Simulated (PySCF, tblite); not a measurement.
# C2H8Ge2N4O: geometry, infrared bands and NMR shifts

Aim: predict the infrared bands and NMR shifts of C2H8Ge2N4O (`N#[C][Ge@H]([NH]C=O)[NH][GeH2][NH2]`).

The runs use tblite 0.8.0 and PySCF 2.14.0, with density-fitted response routines of our own; the level of theory stands in each step. All values are computed, except where a source is named. Atoms are numbered from 0 throughout.

### 1 The molecule as given

17 atoms, charge 0, multiplicity 1; geometry from: force field or distance geometry start.

Bonds of the start (Å): N0–C1 1.16, C1–Ge2 1.91, Ge2–N3 1.87, N3–C4 1.44, C4–O5 1.25, Ge2–N6 1.85, N6–Ge7 1.87, Ge7–N8 1.85, Ge2–H9 1.55, N3–H10 1.06, C4–H11 1.09, N6–H12 1.06, Ge7–H13 1.54, Ge7–H14 1.56, N8–H15 1.04, N8–H16 1.06.

### 2 Geometry optimisation with GFN2-xTB

Job settings and geometry (Å):

```
{"job": {"kind": "relax", "xc": "GFN2-xTB", "basis": "xTB"}, "charge": 0, "multiplicity": 1}
N      0.537100     1.753400    -2.247500
C     -0.022900     0.882700    -1.714800
Ge    -0.919800    -0.540600    -0.815400
N     -2.434400     0.142100     0.045100
C     -2.407600     0.605200     1.404900
O     -1.369600     0.608600     2.102000
N      0.269600    -1.377600     0.335300
Ge     1.981900    -0.883800    -0.225500
N      2.546000     0.533900     0.825300
H     -1.346600    -1.600600    -1.869900
H     -3.345500     0.158000    -0.488700
H     -3.352400     0.970800     1.795500
H      0.118900    -1.049800     1.331000
H      2.996300    -2.039400    -0.148100
H      1.847600    -0.419100    -1.712300
H      3.162400     1.130500     0.243700
H      1.732300     1.137700     1.129600
```

The run is started by

```console
OMP_NUM_THREADS=1 python probes_run.py task.json out
```

One launch serves the whole session: the jobs run in the order shown.

Standard output:

```text
step      E/eV     max force
  0    -759.41768    3.664
  1    -759.52589    7.926
  2    -759.72485    3.363
  3    -759.81962    2.991
  4    -759.91238    0.827
  5    -759.95127    0.748
  6    -759.98455    0.931
  7    -760.02124    0.506
  8    -760.04414    0.429
  9    -760.07833    0.459
 10    -760.10136    0.543
 11    -760.12204    0.357
 12    -760.13713    0.408
 13    -760.15074    0.447
 14    -760.16483    0.381
 15    -760.17870    0.392
 16    -760.19017    0.294
 17    -760.19804    0.174
 18    -760.20308    0.159
 19    -760.20763    0.248
 20    -760.21314    0.273
 21    -760.21846    0.187
 22    -760.22252    0.159
 23    -760.22595    0.174
 24    -760.23044    0.297
 25    -760.23690    0.344
 26    -760.24385    0.252
 27    -760.24903    0.165
 28    -760.25258    0.144
 29    -760.25521    0.136
 30    -760.25773    0.144
 31    -760.26038    0.121
 32    -760.26313    0.138
 33    -760.26637    0.172
 34    -760.27045    0.190
 35    -760.27440    0.176
 36    -760.27713    0.125
 37    -760.27891    0.130
 38    -760.28113    0.126
 39    -760.28524    0.175
 40    -760.28905    0.188
 41    -760.29217    0.158
 42    -760.29501    0.144
 43    -760.29840    0.194
 44    -760.30254    0.275
 45    -760.30676    0.366
 46    -760.31254    0.282
 47    -760.31955    0.237
 48    -760.32390    0.270
 49    -760.32684    0.266
 50    -760.33016    0.107
 51    -760.33213    0.190
 52    -760.33535    0.132
 53    -760.33891    0.150
 54    -760.34352    0.259
 55    -760.34758    0.215
 56    -760.34976    0.106
 57    -760.35108    0.127
 58    -760.35240    0.118
 59    -760.35392    0.083
 60    -760.35514    0.121
 61    -760.35660    0.119
 62    -760.35816    0.124
 63    -760.35959    0.118
 64    -760.36064    0.103
 65    -760.36148    0.115
 66    -760.36232    0.109
 67    -760.36310    0.103
 68    -760.36385    0.086
 69    -760.36464    0.073
 70    -760.36548    0.083
 71    -760.36632    0.067
 72    -760.36703    0.058
 73    -760.36749    0.041
 74    -760.36774    0.031
 75    -760.36793    0.033
 76    -760.36815    0.033
 77    -760.36846    0.043
 78    -760.36884    0.055
 79    -760.36918    0.045
 80    -760.36939    0.033
 81    -760.36952    0.028
 82    -760.36965    0.036
 83    -760.36981    0.032
 84    -760.37001    0.039
 85    -760.37025    0.037
 86    -760.37047    0.031
 87    -760.37065    0.034
 88    -760.37082    0.031
 89    -760.37099    0.040
 90    -760.37122    0.044
 91    -760.37151    0.048
 92    -760.37180    0.044
 93    -760.37198    0.023
 94    -760.37206    0.018
 95    -760.37211    0.026
 96    -760.37217    0.029
 97    -760.37227    0.029
 98    -760.37240    0.040
 99    -760.37255    0.042
100    -760.37267    0.029
101    -760.37275    0.021
102    -760.37283    0.020
103    -760.37292    0.025
104    -760.37306    0.031
105    -760.37325    0.044
106    -760.37347    0.043
107    -760.37364    0.028
108    -760.37376    0.031
109    -760.37391    0.040
110    -760.37420    0.055
111    -760.37473    0.078
112    -760.37544    0.088
113    -760.37605    0.069
114    -760.37631    0.098
115    -760.37670    0.068
116    -760.37705    0.057
117    -760.37964    0.085
118    -760.38308    0.240
119    -760.38731    0.235
120    -760.38834    0.455
121    -760.39298    0.375
122    -760.39508    0.233
123    -760.39641    0.178
124    -760.39758    0.176
125    -760.40006    0.221
126    -760.40404    0.209
127    -760.40648    0.366
128    -760.41080    0.153
129    -760.41405    0.147
130    -760.41635    0.131
131    -760.41784    0.152
132    -760.41941    0.091
133    -760.42333    0.153
134    -760.42532    0.137
135    -760.42911    0.135
136    -760.43187    0.135
137    -760.43357    0.102
138    -760.43510    0.146
139    -760.43645    0.076
140    -760.43719    0.044
141    -760.43763    0.075
142    -760.43798    0.078
143    -760.43842    0.059
144    -760.43889    0.079
145    -760.43921    0.045
146    -760.43951    0.035
147    -760.43974    0.046
148    -760.43996    0.041
149    -760.44015    0.041
150    -760.44032    0.035
151    -760.44050    0.048
152    -760.44071    0.053
153    -760.44096    0.057
154    -760.44121    0.043
155    -760.44143    0.037
156    -760.44164    0.044
157    -760.44187    0.049
158    -760.44220    0.043
159    -760.44271    0.055
160    -760.44344    0.070
161    -760.44425    0.088
162    -760.44505    0.104
163    -760.44571    0.097
164    -760.44631    0.085
165    -760.44685    0.068
166    -760.44730    0.145
167    -760.44769    0.050
168    -760.44819    0.041
169    -760.44882    0.046
170    -760.44955    0.055
171    -760.45024    0.059
172    -760.45087    0.056
173    -760.45146    0.063
174    -760.45218    0.076
175    -760.45298    0.105
176    -760.45389    0.100
177    -760.45477    0.106
178    -760.45577    0.119
179    -760.45691    0.101
180    -760.45849    0.110
181    -760.46131    0.137
182    -760.46457    0.133
183    -760.46091    0.326
184    -760.46169    0.761
185    -760.46771    0.171
186    -760.47111    0.180
187    -760.47214    0.168
188    -760.47399    0.129
189    -760.47569    0.344
190    -760.47795    0.251
191    -760.47983    0.122
192    -760.48168    0.127
193    -760.48334    0.110
194    -760.48543    0.168
195    -760.48593    0.132
196    -760.48672    0.204
197    -760.48951    0.190
198    -760.49144    0.081
199    -760.49472    0.127
200    -760.49657    0.107
201    -760.49813    0.097
202    -760.49941    0.094
203    -760.50027    0.089
204    -760.50118    0.101
205    -760.50226    0.108
206    -760.50334    0.101
207    -760.50439    0.071
208    -760.50504    0.075
209    -760.50571    0.065
210    -760.50613    0.045
211    -760.50634    0.034
212    -760.50651    0.035
213    -760.50665    0.036
214    -760.50675    0.029
215    -760.50683    0.033
216    -760.50694    0.032
217    -760.50708    0.034
218    -760.50725    0.037
219    -760.50740    0.036
220    -760.50756    0.035
221    -760.50772    0.048
222    -760.50788    0.047
223    -760.50800    0.041
224    -760.50809    0.038
225    -760.50818    0.031
226    -760.50824    0.028
227    -760.50830    0.024
228    -760.50833    0.023
229    -760.50837    0.018
230    -760.50839    0.015
231    -760.50841    0.011
232    -760.50842    0.009
```

Hardware: 1 thread of Intel Xeon at 2.50GHz, shared host.

Step by step: (not every step is listed)

```
step  energy from step 0 (eV)  largest force (eV/Å)
   0                   0.0000                3.6635
   1                  -0.1082                7.9259
   2                  -0.3072                3.3628
   3                  -0.4019                2.9910
   4                  -0.4947                0.8271
   5                  -0.5336                0.7480
   6                  -0.5669                0.9310
   7                  -0.6036                0.5059
   8                  -0.6265                0.4288
  29                  -0.8375                0.1359
  50                  -0.9125                0.1068
  71                  -0.9486                0.0669
  92                  -0.9541                0.0441
 113                  -0.9584                0.0692
 134                  -1.0076                0.1370
 155                  -1.0237                0.0372
 176                  -1.0362                0.0996
 197                  -1.0718                0.1900
 218                  -1.0896                0.0374
 227                  -1.0906                0.0236
 228                  -1.0906                0.0229
 229                  -1.0907                0.0180
 230                  -1.0907                0.0150
 231                  -1.0907                0.0112
 232                  -1.0907                0.0085
```

Distances of close pairs at the start and the end, largest changes first:

```csv
bond,before (Å),after (Å),change (Å)
N3–C4,1.437,1.333,-0.103
Ge2–N6,1.855,1.779,-0.076
Ge7–H14,1.564,1.492,-0.071
N6–H12,1.059,1.009,-0.050
N3–H10,1.056,1.008,-0.048
N8–H16,1.058,1.011,-0.047
Ge2–H9,1.555,1.509,-0.046
Ge7–N8,1.853,1.815,-0.037
```

The end geometry stands in the next job.

### 3 Harmonic vibrations with GFN2-xTB

Job settings and geometry (Å):

```
{"job": {"kind": "ir", "xc": "GFN2-xTB", "basis": "xTB"}, "charge": 0, "multiplicity": 1}
N     -0.725732     1.231981    -3.330214
C     -0.856420     0.501016    -2.460845
Ge    -1.114465    -0.755699    -1.033098
N     -2.112216     0.195353     0.257533
C     -1.441812     1.212085     0.800111
O     -0.322336     1.502147     0.432696
N      0.457660    -1.368096    -0.468883
Ge     1.911180    -0.325696     0.013584
N      1.852923    -0.100011     1.813883
H     -2.049617    -1.861923    -1.456334
H     -3.022294    -0.041063     0.620581
H     -1.959894     1.770770     1.600676
H      0.452246    -2.283614    -0.044498
H      3.090402    -1.237677    -0.218463
H      1.915598     0.856604    -0.896819
H      2.741979     0.131934     2.236032
H      1.175800     0.583922     2.124149
```

Standard output:

```text
mode    cm-1     km/mol
  1      41.4      4.63
  2      56.9      2.02
  3      86.4      5.06
  4      94.1      0.22
  5     101.4      8.88
  6     113.5      2.89
  7     155.8      5.88
  8     172.7     24.96
  9     209.8     17.03
 10     221.0     45.94
 11     285.2     26.60
 12     318.7     41.15
 13     323.2     51.27
 14     357.4     17.97
 15     430.2     55.82
 16     460.1     31.81
 17     479.6     29.81
 18     511.8     48.74
 19     547.1     23.37
 20     577.8    184.33
 21     612.1    113.93
 22     620.6    105.53
 23     672.5    198.82
 24     677.9    186.36
 25     689.6     45.79
 26     738.2    246.69
 27     749.8     82.24
 28     802.8    114.31
 29     835.8    140.31
 30     931.7      5.41
 31    1079.0     94.91
 32    1127.5      1.93
 33    1309.0    117.10
 34    1364.8    128.45
 35    1487.6     48.01
 36    1703.9    455.81
 37    1925.5    388.88
 38    1936.9    356.53
 39    2032.7    367.50
 40    2345.4     29.82
 41    2779.9    166.84
 42    3413.9      0.36
 43    3420.2      0.84
 44    3440.1      3.43
 45    3441.0      1.47
```

The strongest bands and the atoms that carry them (share of the mass-weighted mode):

```
cm⁻¹  km/mol                                  atoms
 578   184.3                      N8 44 %, H13 11 %
 672   198.8             H14 43 %, H9 31 %, N6 14 %
 678   186.4  H9 28 %, H14 17 %, H16 13 %, H13 13 %
 738   246.7     N3 20 %, N6 16 %, C4 15 %, O5 12 %
1704   455.8                       C4 63 %, O5 34 %
1926   388.9                                H9 98 %
1937   356.5                               H13 93 %
2033   367.5                               H14 93 %
```

### 4 Nuclear shieldings: PBE0/pcSseg-1

The job, as its differences from that of step 3:

```diff
@@ -1,2 +1,2 @@
-{"job": {"kind": "ir", "xc": "GFN2-xTB", "basis": "xTB"}, "charge": 0, "multiplicity": 1}
+{"job": {"kind": "nmr", "xc": "PBE0", "basis": "pcSseg-1"}, "charge": 0, "multiplicity": 1}
 N     -0.725732     1.231981    -3.330214
```

Method: GIAO PBE0/pcSseg-1 NMR shielding, non-relativistic, gas phase.

Standard output:

```text
coarse grid: 70632 points
cycle   1  E = -4527.5995890877  dE = -2.521e-02  |g| = 1.569e+00  |ddm| = 4.150e+00
cycle   2  E = -4526.8852527402  dE =  7.143e-01  |g| = 2.403e+00  |ddm| = 2.460e+00
cycle   3  E = -4527.8156228836  dE = -9.304e-01  |g| = 6.275e-01  |ddm| = 1.980e+00
cycle   4  E = -4527.8864008026  dE = -7.078e-02  |g| = 1.389e-01  |ddm| = 4.260e-01
cycle   5  E = -4527.8887049896  dE = -2.304e-03  |g| = 7.281e-02  |ddm| = 1.170e-01
cycle   6  E = -4527.8896925486  dE = -9.876e-04  |g| = 2.185e-02  |ddm| = 5.107e-02
cycle   7  E = -4527.8897780904  dE = -8.554e-05  |g| = 8.651e-03  |ddm| = 1.685e-02
cycle   8  E = -4527.8897927395  dE = -1.465e-05  |g| = 9.129e-04  |ddm| = 5.779e-03
cycle   9  E = -4527.8897928931  dE = -1.536e-07  |g| = 4.347e-04  |ddm| = 1.123e-03
final grid: 146648 points
cycle  10  E = -4527.8898149229  dE = -3.999e-08  |g| = 7.047e-04  |ddm| = 2.168e-03
cycle  11  E = -4527.8898147055  dE =  2.173e-07  |g| = 1.259e-03  |ddm| = 1.348e-03
cycle  12  E = -4527.8898150208  dE = -3.152e-07  |g| = 1.043e-04  |ddm| = 8.776e-04
cycle  13  E = -4527.8898150227  dE = -1.935e-09  |g| = 2.991e-05  |ddm| = 8.302e-05
cycle  14  E = -4527.8898150229  dE = -1.637e-10  |g| = 7.363e-06  |ddm| = 2.362e-05
converged SCF energy = -4527.8898150229

GIAO shielding tensors (ppm)
atom      isotropic    diamagn.    paramagn.     s11        s22        s33       span
  0 N      -87.009     338.042    -425.051   -290.066   -274.651    303.691    593.758
  1 C       65.214     263.289    -198.075    -48.929    -46.154    290.726    339.655
  2 Ge    1421.010    2754.923   -1333.913   1268.236   1398.056   1596.739    328.504
  3 N      118.748     335.249    -216.501     11.206    147.202    197.836    186.631
  4 C       15.594     248.420    -232.826    -70.077     19.293     97.566    167.642
  5 O      -91.592     405.559    -497.152   -348.863   -202.779    276.865    625.728
  6 N      233.653     331.147     -97.494    213.947    231.513    255.499     41.552
  7 Ge    1365.450    2755.939   -1390.489   1230.566   1388.770   1477.013    246.448
  8 N      247.835     319.716     -71.881    207.521    264.178    271.807     64.285
  9 H       26.557      26.826      -0.269     19.842     20.607     39.222     19.380
 10 H       26.627      33.148      -6.520     22.637     24.718     32.528      9.890
 11 H       23.166      28.054      -4.888     19.334     22.430     27.732      8.398
 12 H       30.938      33.481      -2.543     21.650     27.946     43.220     21.571
 13 H       26.910      28.605      -1.695     19.608     21.881     39.241     19.633
 14 H       25.863      30.841      -4.978     19.161     22.217     36.213     17.052
 15 H       31.684      29.757       1.927     23.527     26.348     45.176     21.649
 16 H       31.211      34.286      -3.075     21.932     29.879     41.823     19.891
```

Wall time 4.6 min (1 thread of Intel Xeon at 2.50GHz, shared host); peak memory 1.1 GiB.

Shifts follow as δ = σ(reference) − σ, with reference shieldings (ppm) from runs at the same level and on the same kind of geometry: ¹H TMS 31.72, ¹³C TMS 186.9, ¹⁵N NH3 267.7, ¹⁷O H2O 336.1, ⁷³Ge GeMe4 1331. The references are single molecules in the gas phase, so shifts against H2O, NH3, PH3, H3PO4 or CFCl3 are not on the usual liquid scales and can be off by tens of ppm. Atoms listed in one row are averaged.

```csv
atoms,environment,σ (ppm),δ (ppm)
C4,amide carbonyl carbon,15.6,171.3
C1,nitrile carbon,65.2,121.7
H11,hydrogen on an amide carbonyl carbon,23.17,8.55
H14,hydrogen on a germanium bonded to 2 N,25.86,5.85
H9,"hydrogen on a germanium bonded to C, 2 N",26.56,5.16
H10,hydrogen on an amide-type nitrogen,26.63,5.09
H13,hydrogen on a germanium bonded to 2 N,26.91,4.81
H12,hydrogen on a nitrogen bonded to 2 Ge,30.94,0.78
"H15, H16",hydrogen on a nitrogen bonded to Ge,31.45,0.27
N0,nitrile nitrogen,-87.0,354.7
N3,amide-type nitrogen,118.7,149.0
N6,"nitrogen bonded to 2 Ge, H",233.7,34.1
N8,"nitrogen bonded to Ge, 2 H",247.8,19.9
Ge7,"germanium bonded to 2 N, 2 H",1365,-34
Ge2,"germanium bonded to C, 2 N, H",1421,-90
O5,amide-type carbonyl oxygen,-91.6,427.7
```

The run also stored atomic charges by several schemes (e):

```csv
atoms,Mulliken,IAO,Hirshfeld,ESP fit
N0,-0.23,-0.19,-0.20,-0.37
C1,-0.18,-0.14,-0.03,0.17
Ge2,1.10,1.00,0.49,0.62
N3,-0.68,-0.58,-0.20,-0.58
C4,0.44,0.32,0.14,0.52
O5,-0.48,-0.49,-0.23,-0.49
N6,-0.96,-0.86,-0.33,-0.80
Ge7,0.77,0.88,0.40,0.56
N8,-0.67,-0.81,-0.33,-0.88
```

Mayer bond orders: N0–C1 2.96, C1–Ge2 0.78, Ge2–N3 0.67, N3–C4 1.22, C4–O5 1.76, Ge2–N6 1.01, N6–Ge7 0.75, Ge7–N8 0.97.

The fields below are evaluated on a grid from the run's orbitals.

Frontier orbitals at PBE0/pcSseg-1, with the share of their density that lies nearest to each atom:

| orbital | energy (eV) | lies on |
| --- | --- | --- |
| HOMO | -7.25 | N8 66 %; H14, H15, H16 about 9 % each |
| LUMO | -0.45 | C4 22 %; O5 12 %; C1 12 % |

ELF in a plane through or near 5 of the atoms.

Values, 10 rows by 14 columns:
```
0.00 0.00 0.00 0.00 0.00 0.00 0.00 0.00 0.00 0.00 0.00 0.00 0.00 0.00
0.00 0.00 0.00 0.00 0.00 0.00 0.00 0.00 0.00 0.00 0.00 0.00 0.00 0.00
0.00 0.00 0.00 0.43 0.50 0.01 0.01 0.00 0.03 0.05 0.01 0.00 0.00 0.00
0.00 0.00 0.66 1.00 0.99 0.24 0.31 0.18 0.35 0.56 0.14 0.01 0.00 0.00
0.00 0.00 0.05 0.43 0.18 0.59 0.41 0.28 0.23 0.24 0.07 0.00 0.00 0.00
0.00 0.00 0.16 0.48 0.81 0.43 0.07 0.06 0.25 0.70 0.38 0.01 0.00 0.00
0.00 0.00 0.91 0.97 0.73 0.95 0.03 0.53 0.63 0.76 0.42 0.03 0.00 0.00
0.00 0.00 0.00 0.01 0.30 0.76 0.00 0.34 0.96 0.37 0.01 0.00 0.00 0.00
0.00 0.00 0.00 0.00 0.00 0.00 0.00 0.24 0.97 0.62 0.00 0.00 0.00 0.00
0.00 0.00 0.00 0.00 0.00 0.00 0.00 0.00 0.00 0.00 0.00 0.00 0.00 0.00
```
The map spans 12.0 Å across and 10.7 Å up, centred on the molecule. Atoms in the plane (x, y in Å): Ge7 (-1.8, 0.8), N8 (-2.4, -0.9), H13 (-2.8, 1.7), H15 (-3.4, -1.0), H16 (-1.9, -1.6).

On the surface of density 0.002 e/bohr³ the electrostatic potential runs from -1.80 V near N0 to 2.26 V near H10.

### 5 Outcome

```
                                                              quantity                                         value
                             strongest single infrared mode (GFN2-xTB)                         1704 cm⁻¹, 456 km/mol
                                          zero-point energy (GFN2-xTB)                                 65.3 kcal/mol
                                ¹³C shifts against TMS (PBE0/pcSseg-1)                              171.3, 121.7 ppm
¹H shifts against TMS (PBE0/pcSseg-1, means over atoms taken as alike)  8.55, 5.85, 5.16, 5.09, 4.81, 0.78, 0.27 ppm
                                ¹⁵N shifts against NH3 (PBE0/pcSseg-1)                  354.7, 149.0, 34.1, 19.9 ppm
                             ⁷³Ge shifts against GeMe4 (PBE0/pcSseg-1)                                  -34, -90 ppm
                                ¹⁷O shifts against H2O (PBE0/pcSseg-1)                                     427.7 ppm
                                 surface potential, least and greatest                            -1.80 V and 2.26 V
```

**Reading.** Relaxing lowered the energy by 1.091 eV in 232 steps; the close pair that moved most is N3–C4, from 1.437 to 1.333 Å. No mode is imaginary among the 45: a minimum at this level. The strongest single mode, at 1704 cm⁻¹, moves mainly C4 and O5. Unscaled tight-binding wavenumbers are off by several per cent, some by more. Its intensities can rank the bands wrongly. C4 (amide carbonyl carbon) lies farthest downfield among carbon, at 171.3 ppm; it is a carbonyl in resonance with an O or N lone pair, the region of acids, esters and amides. At PBE0/pcSseg-1: Shielding is most anisotropic at O5 (span 626 ppm, paramagnetic term -497 ppm). At PBE0/pcSseg-1, counted by nearest atom on the grid, the HOMO lies on N8 66 %; H14, H15, H16 about 9 % each, the LUMO on C4 22 %; O5 12 %. Spin-orbit coupling is left out, which matters for shieldings and couplings at and beside the heavy atoms.
